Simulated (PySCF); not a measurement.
# KSi⁺ at other levels of theory

What do other methods print for KSi⁺?

Program: PySCF 2.14.0. Level of theory: each script names its method and basis. These are calculated values, not measurements.

2 further runs of the same task are left out: 2 that didn't finish.

## Step 1: Where the work starts

KSi⁺: 2 atoms, charge 1, spin multiplicity 1.

Bond lengths: K1–Si2 2.844 Å.

## Step 2: Base script

File input.py:

```python
from pyscf import gto, scf, mp

mol = gto.M(
    atom='K 0 0 0; Si 0 0 2.844',
    basis='crenbl',
    ecp={'K': 'crenbl', 'Si': 'crenbl'},
    charge=1,
    spin=0,
    verbose=4,
)
mf = scf.UHF(mol)
mf.kernel()
mp.MP2(mf).kernel()
mf.dip_moment()
print('orbital energies (hartree):', [e[max(0, n-3):n+3].round(4) for e, n in zip(mf.mo_energy, mol.nelec)])
```

Launch:

```
OMP_NUM_THREADS=1 python input.py
```

Its log is not repeated here.

It gives: E(SCF) = -31.361125 Eh, 8 cycles, E(MP2) − E(SCF) = -0.06233 Eh.

The bond length is a typed value, not an optimised one. The dipole of an ion depends on the origin.

## Step 3: SCF alone

Run 1 changes step after the SCF: mp2 → none.

input.py, as its differences from that of step 2:

```diff
@@ -1,2 +1,2 @@
-from pyscf import gto, scf, mp
+from pyscf import gto, scf
 
@@ -12,3 +12,2 @@
 mf.kernel()
-mp.MP2(mf).kernel()
 mf.dip_moment()
```

Launch:

```
OMP_NUM_THREADS=1 python input.py
```

Log:

```text
PySCF version 2.14.0

[INPUT] verbose = 4
[INPUT] num. atoms = 2
[INPUT] num. electrons = 12
[INPUT] charge = 1
[INPUT] spin (= nelec alpha-beta = 2S) = 0
[INPUT] symmetry False subgroup None
[INPUT] Mole.unit = angstrom
[INPUT] Symbol           X                Y                Z      unit          X                Y                Z       unit  Magmom
[INPUT]  1 K      0.000000000000   0.000000000000   0.000000000000 AA    0.000000000000   0.000000000000   0.000000000000 Bohr   0.0
[INPUT]  2 Si     0.000000000000   0.000000000000   2.844000000000 AA    0.000000000000   0.000000000000   5.374381098263 Bohr   0.0

nuclear repulsion = 6.6984457078481
number of shells = 17
number of NR pGTOs = 33
number of NR cGTOs = 33
basis = crenbl
ecp = {'K': 'crenbl', 'Si': 'crenbl'}

******** <class 'pyscf.scf.uhf.UHF'> ********
method = UHF
initial guess = minao
damping factor = 0
level_shift factor = 0
DIIS = <class 'pyscf.scf.diis.CDIIS'>
diis_start_cycle = 1
diis_space = 8
diis_damp = 0
SCF conv_tol = 1e-09
SCF conv_tol_grad = None
SCF max_cycles = 50
direct_scf = True
direct_scf_tol = 1e-13
number electrons alpha = 6  beta = 6
Set gradient conv threshold to 3.16228e-05
init E= 0.719435392991273
[... the frontier-level lines of each cycle are left out ...]
cycle= 1 E= -31.2402608839095  delta_E=  -32  |g|= 0.847  |ddm|= 2.68
cycle= 2 E= -31.3564188527369  delta_E= -0.116  |g|= 0.0495  |ddm|= 0.747
cycle= 3 E= -31.3604373669404  delta_E= -0.00402  |g|= 0.0144  |ddm|= 0.144
cycle= 4 E= -31.361031264036  delta_E= -0.000594  |g|= 0.00468  |ddm|= 0.0575
cycle= 5 E= -31.3611218922608  delta_E= -9.06e-05  |g|= 0.000946  |ddm|= 0.0272
cycle= 6 E= -31.3611252806843  delta_E= -3.39e-06  |g|= 0.000107  |ddm|= 0.00679
cycle= 7 E= -31.3611253058635  delta_E= -2.52e-08  |g|= 1.52e-05  |ddm|= 0.000778
cycle= 8 E= -31.3611253063627  delta_E= -4.99e-10  |g|= 2.46e-06  |ddm|= 0.00012
Extra cycle  E= -31.361125306376  delta_E= -1.34e-11  |g|= 1.05e-06  |ddm|= 1.43e-05
converged SCF energy = -31.361125306376  <S^2> = 4.8428817e-11  2S+1 = 1

WARN: System has nonzero charge 1; the dipole moment is origin-dependent.
Location of origin: [0. 0. 0.]

Dipole moment(X, Y, Z, Debye):  0.00000, -0.00000,  0.63898
orbital energies (hartree): [array([-1.1395, -0.7294, -0.4126, -0.1608, -0.1608, -0.1241]), array([-1.1395, -0.7294, -0.4126, -0.1608, -0.1608, -0.1241])]
```

Wall time 0.89 s (1 thread of AMD EPYC 7R13, shared host).

Outcome: E(SCF) = -31.361125 Eh (no change), 8 cycles.

(Part 1 of 3 ends here.)
